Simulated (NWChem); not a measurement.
```
      SMILES  formula  geometry optimised at
-  ---------  -------  ---------------------
A       OCCO   C2H6O2          PBE0/def2-SVP
B   FC=C(F)F    C2HF3          PBE0/def2-SVP
C  C/C=C/C=C     C5H8          PBE0/def2-SVP
D  BrB(Br)Br     BBr3          PBE0/def2-SVP
```

### Question
Rank by dipole moment, lowest first, as NWChem gives it at B3LYP/def2-SVPD. Flexible species stand in one conformer each, which need not be the lowest.

### Answer
D (0.00 D), C (0.68 D), B (1.26 D), A (2.65 D)
